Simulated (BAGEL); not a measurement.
# CH6FNSi (SMILES CN[SiH2]F), step by step

Wanted: a series of 15 runs (PBE0/def2-SV(P), RI-MP2/def2-SV(P)) of CH6FNSi. 

Program for the calculation: BAGEL 1.2.2.

2 further runs of the same task are left out: 2 set aside as unsound or not needed.

## 1. The system as given

CH6FNSi: 10 atoms, total charge 0, spin state singlet. SMILES: `CN[SiH2]F`. One bond was lengthened or shortened from a relaxed shape.

Bond lengths: C1–N2 1.231 Å, N2–Si3 1.693 Å, Si3–F4 1.606 Å, C1–H5 1.096 Å, C1–H6 1.094 Å, C1–H7 1.092 Å, N2–H8 1.007 Å, Si3–H9 1.480 Å, Si3–H10 1.481 Å. Some angles: C1–N2–Si3 125.5°, N2–Si3–F4 114.8°, C1–N2–H8 113.9°, Si3–N2–H8 118.7°, N2–C1–H5 112.9°, N2–C1–H6 111.2°, N2–C1–H7 109.4°, N2–Si3–H9 108.0°, N2–Si3–H10 108.5°, F4–Si3–H9 106.1°.

## 2. A single-point energy at PBE0/def2-SV(P) (density fitting with svp-jkfit) (run 1)

File job.json:

```json
{ "bagel" : [

{
  "title" : "molecule",
  "basis" : "def2-sv_p_.json",
  "df_basis" : "svp-jkfit",
  "geometry" : [
    { "atom" : "C", "xyz" : [    -1.50936205,     1.35471820,    -1.04183247 ] },
    { "atom" : "N", "xyz" : [    -0.96224854,    -0.14815453,     0.64817606 ] },
    { "atom" : "Si", "xyz" : [     1.93848106,    -1.39915322,     1.15443369 ] },
    { "atom" : "F", "xyz" : [     2.73046528,    -3.59860546,    -0.78121278 ] },
    { "atom" : "H", "xyz" : [    -2.37995888,     0.44084665,    -2.68324858 ] },
    { "atom" : "H", "xyz" : [    -2.79853321,     2.81566547,    -0.35227141 ] },
    { "atom" : "H", "xyz" : [     0.20197393,     2.30600633,    -1.69605565 ] },
    { "atom" : "H", "xyz" : [    -2.47043896,    -0.97963402,     1.45981343 ] },
    { "atom" : "H", "xyz" : [     1.94358332,    -2.56284657,     3.69781608 ] },
    { "atom" : "H", "xyz" : [     3.84880520,     0.61359407,     0.79292908 ] }
  ]
},

{ "title" : "ks", "xc_func" : "pbe0" },

{ "title" : "print", "file" : "orbitals.molden", "orbitals" : "true" }

]}
```

The basis set def2-SV(P) is read from a file made from the Basis Set Exchange's data (not shown).

Run with:

```bash
$ BAGEL_NUM_THREADS=1 BAGEL job.json > job.out
```

Log:

```text
* using 1 threads per process

  ===============================================================
  ===============================================================

  *** Geometry ***

  { "atom" : "C", "xyz" : [     -1.509362,      1.354718,     -1.041832 ] },
  { "atom" : "N", "xyz" : [     -0.962249,     -0.148155,      0.648176 ] },
  { "atom" : "Si", "xyz" : [      1.938481,     -1.399153,      1.154434 ] },
  { "atom" : "F", "xyz" : [      2.730465,     -3.598605,     -0.781213 ] },
  { "atom" : "H", "xyz" : [     -2.379959,      0.440847,     -2.683249 ] },
  { "atom" : "H", "xyz" : [     -2.798533,      2.815665,     -0.352271 ] },
  { "atom" : "H", "xyz" : [      0.201974,      2.306006,     -1.696056 ] },
  { "atom" : "H", "xyz" : [     -2.470439,     -0.979634,      1.459813 ] },
  { "atom" : "H", "xyz" : [      1.943583,     -2.562847,      3.697816 ] },
  { "atom" : "H", "xyz" : [      3.848805,      0.613594,      0.792929 ] },

  Number of auxiliary basis functions:      465

  Since a DF basis is specified, we compute 2- and 3-index integrals:
    o Being stored without compression. Storage requirement is 0.019 GB

  Number of basis functions:       72
  Number of electrons      :       42

    * METHOD: MOLECULE                             0.20

  *** Kohn-Sham DFT ***

    * Removing 18656 points whose weight is below 1.00e-10
    * Grid points: 130404

  === Nuclear Repulsion ===
   184.6452957339

       - DIIS with orbital gradients will be used.

  === KS iteration (pbe0 / def2-sv_p_.json) ===
      0       -453.89048170          0.14493646           0.35
      1       -418.05413851          0.18749644           0.34
      2       -410.29112439          0.27271039           0.34
      3       -463.88550224          0.13929824           0.34
      4       -484.30061044          0.05180401           0.36
      5       -485.02891941          0.02403210           0.35
      6       -485.21510584          0.00769858           0.35
      7       -485.23806285          0.00111348           0.35
      8       -485.23826521          0.00087392           0.35
      9       -485.23850969          0.00037286           0.34
     10       -485.23855702          0.00005340           0.34
     11       -485.23855831          0.00000691           0.34
     12       -485.23855833          0.00000183           0.34
     13       -485.23855833          0.00000087           0.34
     14       -485.23855833          0.00000022           0.34
     15       -485.23855833          0.00000009           0.34
     16       -485.23855833          0.00000006           0.35
     17       -485.23855833          0.00000000           0.34
    * SCF iteration converged.

    * Permanent dipole moment:
           (    0.599304,    -0.323116,    -0.305485) a.u.

    * METHOD: KS                                   6.89

    * METHOD: PRINT                                0.01

  ===============================================================
```

It took 7.5 s on 1 thread of Arm Neoverse V1, shared host; peak memory 0.45 GiB.

## 3. Bond 2-1 at 1.449 A: a single-point energy at RI-MP2/def2-SV(P) (density fitting with svp-jkfit) (run 2)

File job.json:

```json
{ "bagel": [

{
  "title": "molecule",
  "basis": "def2-sv_p_.json",
  "df_basis": "svp-jkfit",
  "angstrom": false,
  "geometry": [
    { "atom": "C", "xyz": [ -1.60587036,  1.61982410, -1.33994810 ] },
    { "atom": "N", "xyz": [ -0.96224854, -0.14815453,  0.64817606 ] },
    { "atom": "Si", "xyz": [  1.93848106, -1.39915322,  1.15443369 ] },
    { "atom": "F", "xyz": [  2.73046528, -3.59860546, -0.78121278 ] },
    { "atom": "H", "xyz": [ -2.47646719,  0.70595255, -2.98136422 ] },
    { "atom": "H", "xyz": [ -2.89504153,  3.08077137, -0.65038704 ] },
    { "atom": "H", "xyz": [  0.10546562,  2.57111223, -1.99417129 ] },
    { "atom": "H", "xyz": [ -2.47043896, -0.97963402,  1.45981343 ] },
    { "atom": "H", "xyz": [  1.94358332, -2.56284657,  3.69781608 ] },
    { "atom": "H", "xyz": [  3.84880520,  0.61359407,  0.79292908 ] }
  ]
},
{ "title": "hf" },
{ "title": "mp2", "ncore": 8 }

]}
```

The basis set def2-SV(P) is read from a file made from the Basis Set Exchange's data (not shown).

Run with:

```bash
$ BAGEL_NUM_THREADS=1 BAGEL job.json > job.out
```

Log:

```text
* using 1 threads per process

  ===============================================================
  ===============================================================

  *** Geometry ***

  { "atom" : "C", "xyz" : [     -1.605870,      1.619824,     -1.339948 ] },
  { "atom" : "N", "xyz" : [     -0.962249,     -0.148155,      0.648176 ] },
  { "atom" : "Si", "xyz" : [      1.938481,     -1.399153,      1.154434 ] },
  { "atom" : "F", "xyz" : [      2.730465,     -3.598605,     -0.781213 ] },
  { "atom" : "H", "xyz" : [     -2.476467,      0.705953,     -2.981364 ] },
  { "atom" : "H", "xyz" : [     -2.895042,      3.080771,     -0.650387 ] },
  { "atom" : "H", "xyz" : [      0.105466,      2.571112,     -1.994171 ] },
  { "atom" : "H", "xyz" : [     -2.470439,     -0.979634,      1.459813 ] },
  { "atom" : "H", "xyz" : [      1.943583,     -2.562847,      3.697816 ] },
  { "atom" : "H", "xyz" : [      3.848805,      0.613594,      0.792929 ] },

  Number of auxiliary basis functions:      465

  Since a DF basis is specified, we compute 2- and 3-index integrals:
    o Being stored without compression. Storage requirement is 0.019 GB

  Number of basis functions:       72
  Number of electrons      :       42

    * METHOD: MOLECULE                             0.21

  *** RHF ***

  === Nuclear Repulsion ===
   179.0233281505

      * DIIS with orbital gradients will be used.

  === RHF iteration (def2-sv_p_.json) ===
      0       -483.78664062          0.02142474           0.05
      1       -483.93827176          0.01272864           0.05
      2       -483.99965263          0.00144481           0.05
      3       -484.00087836          0.00030901           0.05
      4       -484.00092053          0.00007354           0.05
      5       -484.00092360          0.00001975           0.05
      6       -484.00092381          0.00000788           0.05
      7       -484.00092386          0.00000157           0.05
      8       -484.00092386          0.00000038           0.05
      9       -484.00092386          0.00000011           0.05
     10       -484.00092386          0.00000004           0.05
     11       -484.00092386          0.00000001           0.05
     12       -484.00092386          0.00000000           0.05
    * SCF iteration converged.

    * Permanent dipole moment:
           (    0.686897,    -0.527852,    -0.189133) a.u.

    * METHOD: HF                                   0.82

  *** RHF ***

  === Nuclear Repulsion ===
   179.0233281505

      * DIIS with orbital gradients will be used.

  === RHF iteration (def2-sv_p_.json) ===
      0       -484.00092386          0.00000000           0.05
    * SCF iteration converged.

    * Permanent dipole moment:
           (    0.686897,    -0.527852,    -0.189133) a.u.

  === DF-MP2 calculation ===

    * freezing 8 orbitals
    * 3-index integral transformation done
    * assembly done

      MP2 correlation energy:   -0.5526508925      0.03

      MP2 total energy:       -484.5535747538

    * METHOD: MP2                                  0.15

  ===============================================================
```

It took 1.3 s on 1 thread of Arm Neoverse V1, shared host; peak memory 0.15 GiB.

Runs 3 to 4 aren't shown in full; the table further down has their settings and results.

## 4. Bond 2-1 at 1.666 A: a single-point energy at PBE0/def2-SV(P) (density fitting with svp-jkfit) (run 5)

File job.json:

```json
{ "bagel": [

{
  "title": "molecule",
  "basis": "def2-sv_p_.json",
  "df_basis": "svp-jkfit",
  "geometry": [
    { "atom": "C", "xyz": [ -1.70242592,  1.88505094, -1.63820169 ] },
    { "atom": "N", "xyz": [ -0.96224854, -0.14815453,  0.64817606 ] },
    { "atom": "Si", "xyz": [  1.93848106, -1.39915322,  1.15443369 ] },
    { "atom": "F", "xyz": [  2.73046528, -3.59860546, -0.78121278 ] },
    { "atom": "H", "xyz": [ -2.57302275,  0.97117939, -3.27961780 ] },
    { "atom": "H", "xyz": [ -2.99159708,  3.34599821, -0.94864062 ] },
    { "atom": "H", "xyz": [  0.00891006,  2.83633907, -2.29242487 ] },
    { "atom": "H", "xyz": [ -2.47043896, -0.97963402,  1.45981343 ] },
    { "atom": "H", "xyz": [  1.94358332, -2.56284657,  3.69781608 ] },
    { "atom": "H", "xyz": [  3.84880520,  0.61359407,  0.79292908 ] }
  ]
},
{ "title": "ks", "xc_func": "pbe0" },
{ "title": "print", "file": "orbitals.molden", "orbitals": true }

]}
```

The basis set def2-SV(P) is read from a file made from the Basis Set Exchange's data (not shown).

Run with:

```bash
$ BAGEL_NUM_THREADS=1 BAGEL job.json > job.out
```

Log:

```text
* using 1 threads per process

  ===============================================================
  ===============================================================

  *** Geometry ***

  { "atom" : "C", "xyz" : [     -1.702426,      1.885051,     -1.638202 ] },
  { "atom" : "N", "xyz" : [     -0.962249,     -0.148155,      0.648176 ] },
  { "atom" : "Si", "xyz" : [      1.938481,     -1.399153,      1.154434 ] },
  { "atom" : "F", "xyz" : [      2.730465,     -3.598605,     -0.781213 ] },
  { "atom" : "H", "xyz" : [     -2.573023,      0.971179,     -3.279618 ] },
  { "atom" : "H", "xyz" : [     -2.991597,      3.345998,     -0.948641 ] },
  { "atom" : "H", "xyz" : [      0.008910,      2.836339,     -2.292425 ] },
  { "atom" : "H", "xyz" : [     -2.470439,     -0.979634,      1.459813 ] },
  { "atom" : "H", "xyz" : [      1.943583,     -2.562847,      3.697816 ] },
  { "atom" : "H", "xyz" : [      3.848805,      0.613594,      0.792929 ] },

  Number of auxiliary basis functions:      465

  Since a DF basis is specified, we compute 2- and 3-index integrals:
    o Being stored without compression. Storage requirement is 0.019 GB

  Number of basis functions:       72
  Number of electrons      :       42

    * METHOD: MOLECULE                             0.21

  *** Kohn-Sham DFT ***

    * Removing 17586 points whose weight is below 1.00e-10
    * Grid points: 131474

  === Nuclear Repulsion ===
   174.4044328170

       - DIIS with orbital gradients will be used.

  === KS iteration (pbe0 / def2-sv_p_.json) ===
      0       -447.51237978          0.13111390           0.40
      1       -297.61289860          0.27102235           0.36
      2       -384.30054305          0.18281096           0.37
      3       -424.02884398          0.19141917           0.36
      4       -476.20716208          0.11854376           0.36
      5       -484.63451484          0.03930309           0.36
      6       -484.39691850          0.04724856           0.36
      7       -485.09094663          0.01798898           0.34
      8       -485.11837403          0.01931460           0.34
      9       -485.26229631          0.00230906           0.34
     10       -485.26448579          0.00108925           0.35
     11       -485.26504740          0.00010555           0.35
     12       -485.26505191          0.00001560           0.35
     13       -485.26505202          0.00000299           0.35
     14       -485.26505203          0.00000125           0.35
     15       -485.26505203          0.00000120           0.35
     16       -485.26505203          0.00000018           0.35
     17       -485.26505203          0.00000006           0.35
     18       -485.26505203          0.00000003           0.35
     19       -485.26505203          0.00000000           0.35
    * SCF iteration converged.

    * Permanent dipole moment:
           (    0.777341,    -0.606929,     0.016653) a.u.

    * METHOD: KS                                   7.81

    * METHOD: PRINT                                0.01

  ===============================================================
```

Wall time 8.4 s (1 thread of Arm Neoverse V1, shared host); peak memory 0.45 GiB.

Runs 6 to 14 aren't shown in full; the table further down has their settings and results.

## 5. Bond 2-1 at 4.056 A: the energy at PBE0/def2-SV(P) (density fitting with svp-jkfit) (run 15)

File input.json:

```json
{ "bagel" : [

{
  "title" : "molecule",
  "basis" : "def2-sv_p_.json",
  "df_basis" : "svp-jkfit",
  "angstrom" : "false",
  "geometry" : [
    { "atom" : "C", "xyz" : [    -2.76443688,     4.80230620,    -4.91871144 ] },
    { "atom" : "N", "xyz" : [    -0.96224854,    -0.14815453,     0.64817606 ] },
    { "atom" : "Si", "xyz" : [     1.93848106,    -1.39915322,     1.15443369 ] },
    { "atom" : "F", "xyz" : [     2.73046528,    -3.59860546,    -0.78121278 ] },
    { "atom" : "H", "xyz" : [    -3.63503371,     3.88843464,    -6.56012755 ] },
    { "atom" : "H", "xyz" : [    -4.05360805,     6.26325347,    -4.22915038 ] },
    { "atom" : "H", "xyz" : [    -1.05310091,     5.75359433,    -5.57293462 ] },
    { "atom" : "H", "xyz" : [    -2.47043896,    -0.97963402,     1.45981343 ] },
    { "atom" : "H", "xyz" : [     1.94358332,    -2.56284657,     3.69781608 ] },
    { "atom" : "H", "xyz" : [     3.84880520,     0.61359407,     0.79292908 ] }
  ]
},

{ "title" : "ks", "xc_func" : "pbe0" },

{ "title" : "print", "file" : "orbitals.molden", "orbitals" : "true" }

]}
```

The basis set def2-SV(P) is read from a file made from the Basis Set Exchange's data (not shown).

Run with:

```bash
$ BAGEL_NUM_THREADS=1 BAGEL input.json > input.out
```

Log:

```text
* using 1 threads per process

  ===============================================================
  ===============================================================

  *** Geometry ***

  { "atom" : "C", "xyz" : [     -2.764437,      4.802306,     -4.918711 ] },
  { "atom" : "N", "xyz" : [     -0.962249,     -0.148155,      0.648176 ] },
  { "atom" : "Si", "xyz" : [      1.938481,     -1.399153,      1.154434 ] },
  { "atom" : "F", "xyz" : [      2.730465,     -3.598605,     -0.781213 ] },
  { "atom" : "H", "xyz" : [     -3.635034,      3.888435,     -6.560128 ] },
  { "atom" : "H", "xyz" : [     -4.053608,      6.263253,     -4.229150 ] },
  { "atom" : "H", "xyz" : [     -1.053101,      5.753594,     -5.572935 ] },
  { "atom" : "H", "xyz" : [     -2.470439,     -0.979634,      1.459813 ] },
  { "atom" : "H", "xyz" : [      1.943583,     -2.562847,      3.697816 ] },
  { "atom" : "H", "xyz" : [      3.848805,      0.613594,      0.792929 ] },

  Number of auxiliary basis functions:      465

  Since a DF basis is specified, we compute 2- and 3-index integrals:
    o Being stored without compression. Storage requirement is 0.019 GB

  Number of basis functions:       72
  Number of electrons      :       42

    * METHOD: MOLECULE                             0.20

  *** Kohn-Sham DFT ***

    * Removing 14991 points whose weight is below 1.00e-10
    * Grid points: 134069

  === Nuclear Repulsion ===
   149.5931373792

       - DIIS with orbital gradients will be used.

  === KS iteration (pbe0 / def2-sv_p_.json) ===
      0       -442.43109722          0.12408657           0.39
      1       -247.10301219          0.12374656           0.37
      2       -396.35816934          0.15650330           0.37
      3       -453.83714103          0.11230239           0.37
      4       -462.17011773          0.08001161           0.37
      5       -465.84130939          0.06886785           0.37
      6       -467.60522483          0.07435512           0.36
      7       -458.26141181          0.10241445           0.36
      8       -484.10335863          0.03280592           0.36
      9       -484.42474362          0.02160485           0.36
     10       -484.37841759          0.02314213           0.36
     11       -484.01305402          0.03943550           0.38
     12       -484.68655716          0.01931730           0.37
     13       -484.46383763          0.02122403           0.41
     14       -484.76711124          0.01488513           0.38
     15       -484.43910247          0.02214740           0.36
     16       -484.43258053          0.02238788           0.35
     17       -484.77856910          0.01453685           0.36
     18       -484.77299759          0.01483106           0.36
     19       -484.79686064          0.01382733           0.36
     20       -484.78320495          0.01455873           0.36
     21       -484.49295417          0.02048371           0.36
     22       -484.51880227          0.01986025           0.35
     23       -484.54161384          0.01981876           0.35
     24       -484.52005664          0.02068525           0.35
     25       -484.72131666          0.01742943           0.36
     26       -484.67417395          0.01967681           0.37
     27       -484.41240989          0.02356662           0.36
     28       -484.48352445          0.02105677           0.37
     29       -484.49438254          0.02071384           0.38
     30       -484.51198263          0.02006943           0.38
     31       -484.74486500          0.01618150           0.38
     32       -484.77331685          0.01466987           0.38
     33       -485.02114062          0.00246128           0.38
     34       -484.96060274          0.01011930           0.39
     35       -484.94131342          0.01273045           0.38
     36       -485.02346505          0.00172936           0.38
     37       -485.02430511          0.00132282           0.37
     38       -485.02271269          0.00225611           0.35
     39       -485.02400561          0.00155386           0.36
     40       -485.02506458          0.00051513           0.35
     41       -485.02529659          0.00025894           0.37
     42       -485.02537721          0.00002553           0.37
     43       -485.02537943          0.00001334           0.39
     44       -485.02537948          0.00001048           0.37
     45       -485.02537954          0.00000163           0.37
     46       -485.02537954          0.00000108           0.37
     47       -485.02537954          0.00000013           0.36
     48       -485.02537954          0.00000012           0.36
     49       -485.02537954          0.00000002           0.36
     50       -485.02537954          0.00000001           0.37
    * SCF iteration converged.

    * Permanent dipole moment:
           (    0.962979,    -1.103789,     0.683086) a.u.

    * METHOD: KS                                  19.46

    * METHOD: PRINT                                0.01

  ===============================================================
```

Run time: 20 s. Hardware: 1 thread of Arm Neoverse V1, shared host; peak memory 0.46 GiB.

## 6. Overview of the runs

```csv
run,level,frozen core orbitals,partner,energy (Eh),dipole moment (D),HOMO energy (eV),LUMO energy (eV),wall time
1,PBE0/def2-SV(P) (density fitting with svp-jkfit),–,bond 2-1 at 1.231 A,-485.238558,1.90,-6.83,1.31,7.5 s
2,RI-MP2/def2-SV(P) (density fitting with svp-jkfit),8,bond 2-1 at 1.449 A,-484.553575,–,–,–,1.3 s
3,PBE0/def2-SV(P) (density fitting with svp-jkfit),–,bond 2-1 at 1.449 A,-485.286679,2.18,-7.23,1.40,7.8 s
4,RI-MP2/def2-SV(P) (density fitting with svp-jkfit),8,bond 2-1 at 1.666 A,-484.533267,–,–,–,1.4 s
5,PBE0/def2-SV(P) (density fitting with svp-jkfit),–,bond 2-1 at 1.666 A,-485.265052,2.51,-7.34,1.34,8.4 s
6,RI-MP2/def2-SV(P) (density fitting with svp-jkfit),8,bond 2-1 at 1.956 A,-484.479051,–,–,–,1.4 s
7,PBE0/def2-SV(P) (density fitting with svp-jkfit),–,bond 2-1 at 1.956 A,-485.210565,2.93,-7.26,-0.80,9 s
8,RI-MP2/def2-SV(P) (density fitting with svp-jkfit),8,bond 2-1 at 2.318 A,-484.415090,–,–,–,1.5 s
9,PBE0/def2-SV(P) (density fitting with svp-jkfit),–,bond 2-1 at 2.318 A,-485.146514,3.39,-7.09,-2.87,9.3 s
10,RI-MP2/def2-SV(P) (density fitting with svp-jkfit),8,bond 2-1 at 2.752 A,-484.361047,–,–,–,1.6 s
11,PBE0/def2-SV(P) (density fitting with svp-jkfit),–,bond 2-1 at 2.752 A,-485.091217,3.77,-6.94,-4.23,9.9 s
12,RI-MP2/def2-SV(P) (density fitting with svp-jkfit),8,bond 2-1 at 3.332 A,-484.325981,–,–,–,1.8 s
13,PBE0/def2-SV(P) (density fitting with svp-jkfit),–,bond 2-1 at 3.332 A,-485.048445,3.97,-6.80,-5.09,12 s
14,RI-MP2/def2-SV(P) (density fitting with svp-jkfit),8,bond 2-1 at 4.056 A,-484.336464,–,–,–,2 s
15,PBE0/def2-SV(P) (density fitting with svp-jkfit),–,bond 2-1 at 4.056 A,-485.025380,4.11,-6.58,-5.48,20 s
```

## 7. Outcome

| quantity | value |
| --- | --- |
| bond 2-1 at 4.056 A, run 15: total energy | -485.02538 Eh |
| bond 2-1 at 4.056 A, run 15: dipole moment | 4.11 D |
| bond 2-1 at 4.056 A, run 15: HOMO energy | -6.58 eV |
| bond 2-1 at 4.056 A, run 15: LUMO energy | -5.48 eV |
| bond 2-1 at 4.056 A, run 15: HOMO–LUMO gap | 1.10 eV |

What this shows: In runs 10, 11, 12, 13, 14, 15 a closed-shell determinant meets a far-stretched bond, which it describes badly. All runs together took 95 s, the longest 20 s.
